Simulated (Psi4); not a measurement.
# CH2NOSn (SMILES O=C=[N][SnH2]): UHF/def2-SVP (core potential)

What is the energy change on altering one bond length of CH2NOSn at UHF/def2-SVP (core potential)? The job is set up through a Python script.

The calculation is run with Psi4 1.11.

2 further runs of the same task are left out: 2 set aside as unsound or not needed.

**1. The molecule**

The species is CH2NOSn (6 atoms), meant as a doublet with charge 0. As SMILES, `O=C=[N][SnH2]`. Geometry: relaxed at PBE0-D4/def2-TZVP.

Bond lengths: O1–C2 1.169 Å, C2–N3 1.200 Å, N3–Sn4 2.028 Å, Sn4–H5 1.720 Å, Sn4–H6 1.722 Å. Angles: O1–C2–N3 177.0°, C2–N3–Sn4 143.1°, N3–Sn4–H5 103.3°, N3–Sn4–H6 104.0°, H5–Sn4–H6 112.0°.

**2. A single-point energy at UHF/def2-SVP (core potential)**

ch2nosn.xyz reads:

```xyz
6
CH2NOSn
O      1.570300    -2.129800     1.227400
C      1.069400    -1.201300     0.724700
N      0.608600    -0.217300     0.215700
Sn    -1.068500     0.526400    -0.649600
H     -0.474600     1.299100    -2.067100
H     -1.663100     1.659000     0.502600
```

run.py reads:

```python
import psi4

psi4.set_memory('2200 MB')
psi4.set_num_threads(1)
psi4.set_output_file('ch2nosn.out', False)

with open('ch2nosn.xyz') as f:
    atoms = ''.join(f.readlines()[2:])
m = psi4.geometry('0 2\n' + atoms + 'symmetry c1')

options = {'basis': 'def2-SVP', 'reference': 'uhf', 'puream': True, 'e_convergence': 1e-09, 'd_convergence': 1e-08, 'scf_type': 'pk', 'maxiter': 100}
psi4.set_options(options)

result, w = psi4.energy('scf', return_wfn=True)
print(f'scf energy: {result:.10f} Eh')
```

Command:

```bash
python run.py
```

ch2nosn.out:

```text
[...]
    !!!  WARNING: ECP capability is in beta. Please check occupations closely.  !!!
[...]
  Running in c1 symmetry.
[...]
  Nuclear repulsion =  157.383906890994950
[...]
  Multiplicity = 2
[...]
  Nalpha       = 23
  Nbeta        = 22
[...]
    Number of basis functions: 78
[...]
   @UHF iter   1:  -381.43904099169157   -2.19585e+00   6.52182e-03 ADIIS/DIIS
[...]
   @UHF iter  17:  -381.54776652684262   -4.20641e-12   7.38311e-09 DIIS
[...]
   @S^2 Observed:                7.546865306E-01
[...]
    Orbital Energies [Eh]
    ---------------------
    Alpha Occupied:
       1A    -20.585119     2A    -15.567456     3A    -11.390328
       4A     -5.902672     5A     -4.094241     6A     -4.090647
       7A     -4.087064     8A     -1.429966     9A     -1.367342
      10A     -1.358409    11A     -1.357568    12A     -1.353252
      13A     -1.352636    14A     -1.211833    15A     -0.758732
      16A     -0.702076    17A     -0.633076    18A     -0.632010
      19A     -0.582897    20A     -0.491236    21A     -0.455813
      22A     -0.423054    23A     -0.340905
    Alpha Virtual:
      24A      0.081015    25A      0.123610    26A      0.153159
[...]
  @UHF Final Energy:  -381.54776652684262
   => Energetics <=
    Nuclear Repulsion Energy =            157.3839068909949503
    One-Electron Energy =                -918.0249688813021294
    Two-Electron Energy =                 379.0932954634645853
    Total Energy =                       -381.5477665268426222
  UHF NO Occupations:
  HONO-2 :   21  A 1.9996008
  HONO-1 :   22  A 1.9985471
[...]
 Multipole Moments:
 ------------------------------------------------------------------------------------
     Multipole            Electronic (a.u.)      Nuclear  (a.u.)        Total (a.u.)
 ------------------------------------------------------------------------------------
 L = 1.  Multiply by 2.5417464519 to convert [e a0] to [Debye]
 Dipole X            :        -40.1808559           38.9273594           -1.2534965
 Dipole Y            :         29.3821661          -28.7790784            0.6030877
 Dipole Z            :        -25.3326953           24.6250062           -0.7076891
 Magnitude           :                                                    1.5607025
[...]
```

The script printed:

```text
scf energy: -381.5477665268 Eh
```

Run time: 1.9 s. Hardware: 1 thread of AMD EPYC 9B45 (Zen 5), shared host; peak memory 0.26 GiB.

**3. The distorted shape: energy and forces at UHF/def2-SVP (core potential)**

ch2nosn.py reads:

```python
import psi4

psi4.set_memory(2200000000)
psi4.set_num_threads(1)
psi4.core.set_output_file('output.dat', False)

geom = psi4.geometry("""
0 2
O      2.63071797    -4.46283013     3.12311824
C      1.68415416    -2.70821942     2.17315292
N      0.81336836    -0.84872891     1.21128232
Sn    -2.35589132     0.55666040    -0.42389770
H     -0.89686402     2.45494321    -3.90625287
H     -3.47952248     2.69696421     1.75344475
units bohr
symmetry c1
""")

psi4.set_options({
    'basis': 'def2-SVP',
    'reference': 'uhf',
    'puream': True,
    'e_convergence': 1e-09,
    'd_convergence': 1e-08,
    'scf_type': 'pk',
    'maxiter': 100,
})

energy_value, wavefunction = psi4.gradient("scf", return_wfn=True)
psi4.oeprop(wavefunction, "QUADRUPOLE", "MULLIKEN_CHARGES", "LOWDIN_CHARGES")
print('gradient / Eh bohr^-1')
print(energy_value.np.round(6))
print(f'energy = {wavefunction.energy():.10f} Eh')
for k, v in sorted(psi4.core.scalar_variables().items()):
    print(f'{k:45s} {v:18.10f}')
```

Command:

```bash
python ch2nosn.py
```

output.dat (excerpt; [...] marks lines left out):

```text
[...]
  Running in c1 symmetry.
[...]
  Nuclear repulsion =  155.524930615842095
[...]
  Multiplicity = 2
[...]
  Nalpha       = 23
  Nbeta        = 22
[...]
    Number of basis functions: 78
[...]
   @UHF iter   1:  -381.39181188402756   -2.29854e+00   6.69562e-03 ADIIS/DIIS
[...]
   @UHF iter  21:  -381.51202289393262   -2.50111e-12   7.41337e-09 DIIS
[...]
   @S^2 Observed:                8.579361340E-01
[...]
  @UHF Final Energy:  -381.51202289393262
   => Energetics <=
    Nuclear Repulsion Energy =            155.5249306158420950
    One-Electron Energy =                -914.1053985833889328
    Two-Electron Energy =                 377.0684450736142139
    Total Energy =                       -381.5120228939326239
  UHF NO Occupations:
  HONO-2 :   21  A 1.9987770
  HONO-1 :   22  A 1.9463060
[...]
  -Total Gradient:
     Atom            X                  Y                   Z
    ------   -----------------  -----------------  -----------------
       1        0.019801631705    -0.032434179972     0.018308171828
       2       -0.014093288868     0.007347809944    -0.006773248354
       3       -0.011870057458     0.029724363544    -0.017866686500
       4       -0.008015369791    -0.021331509057     0.042159595443
       5        0.015018712178     0.018048640457    -0.033868809502
       6       -0.000841627767    -0.001355124916    -0.001959022915
[...]
 Multipole Moments:
 ------------------------------------------------------------------------------------
     Multipole            Electronic (a.u.)      Nuclear  (a.u.)        Total (a.u.)
 ------------------------------------------------------------------------------------
 L = 1.  Multiply by 2.5417464519 to convert [e a0] to [Debye]
 Dipole X            :        -40.4462445           39.1709151           -1.2753294
 Dipole Y            :         28.9394551          -28.4621977            0.4772574
 Dipole Z            :        -24.4262754           24.0436963           -0.3825791
 Magnitude           :                                                    1.4144279
 L = 2.  Multiply by 1.3450342976 to convert [e a0^2] to [Debye ang]
 Quadrupole XX       :       -271.9810068          237.7973076          -34.1836993
 Quadrupole XY       :        212.1835753         -208.7582277            3.4253476
[...]
  Mulliken Charges: (a.u.)
   Center  Symbol    Alpha    Beta     Spin     Total
[...]
```

On the terminal:

```text
gradient / Eh bohr^-1
[[ 0.019802 -0.032434  0.018308]
 [-0.014093  0.007348 -0.006773]
 [-0.01187   0.029724 -0.017867]
 [-0.008015 -0.021332  0.04216 ]
 [ 0.015019  0.018049 -0.033869]
 [-0.000842 -0.001355 -0.001959]]
energy = -381.5120228939 Eh
CURRENT ENERGY                                   -381.5120228939
CURRENT REFERENCE ENERGY                         -381.5120228939
DD SOLVATION ENERGY                                 0.0000000000
HF KINETIC ENERGY                                 250.1665817365
HF POTENTIAL ENERGY                              -631.6786046304
HF TOTAL ENERGY                                  -381.5120228939
HF VIRIAL RATIO                                     2.5250319217
NUCLEAR REPULSION ENERGY                          155.5249306158
ONE-ELECTRON ENERGY                              -914.1053985834
PCM POLARIZATION ENERGY                             0.0000000000
PE ENERGY                                           0.0000000000
SCF ITERATION ENERGY                             -381.5120228939
SCF ITERATIONS                                     21.0000000000
SCF TOTAL ENERGY                                 -381.5120228939
TWO-ELECTRON ENERGY                               377.0684450736
```

Wall time 3.6 s (1 thread of AMD EPYC 9B45 (Zen 5), shared host); peak memory 0.26 GiB.

**4. Summary of results**

At UHF/def2-SVP (core potential):

```
                                                          quantity          value
                                         first shape: total energy  -381.54777 Eh
                                        first shape: dipole moment         3.97 D
                   first shape: HOMO energy (highest over α and β)       -9.28 eV
                    first shape: LUMO energy (lowest over α and β)       -0.21 eV
                                                 first shape: ⟨S²⟩          0.755
                                     distorted shape: total energy  -381.51202 Eh
                                    distorted shape: dipole moment         3.60 D
               distorted shape: HOMO energy (highest over α and β)       -9.50 eV
                distorted shape: LUMO energy (lowest over α and β)       -0.57 eV
                                             distorted shape: ⟨S²⟩          0.858
                         distorted shape: largest force on an atom     2.464 eV/Å
energy change with the Sn4–H5 bond stretched from 1.720 to 2.236 Å       0.973 eV
```

In words: With the Sn4–H5 bond stretched from 1.720 to 2.236 Å the energy rises by 0.97 eV (93.8 kJ/mol). The first shape isn't relaxed at this level, so the change isn't measured from a minimum. ⟨S²⟩ (distorted shape) is 0.86 where a pure doublet has 0.75: the reference is spin-contaminated. Mulliken charges (distorted shape) run from -0.66 on N3 to +0.79 on Sn4; they depend strongly on the basis.
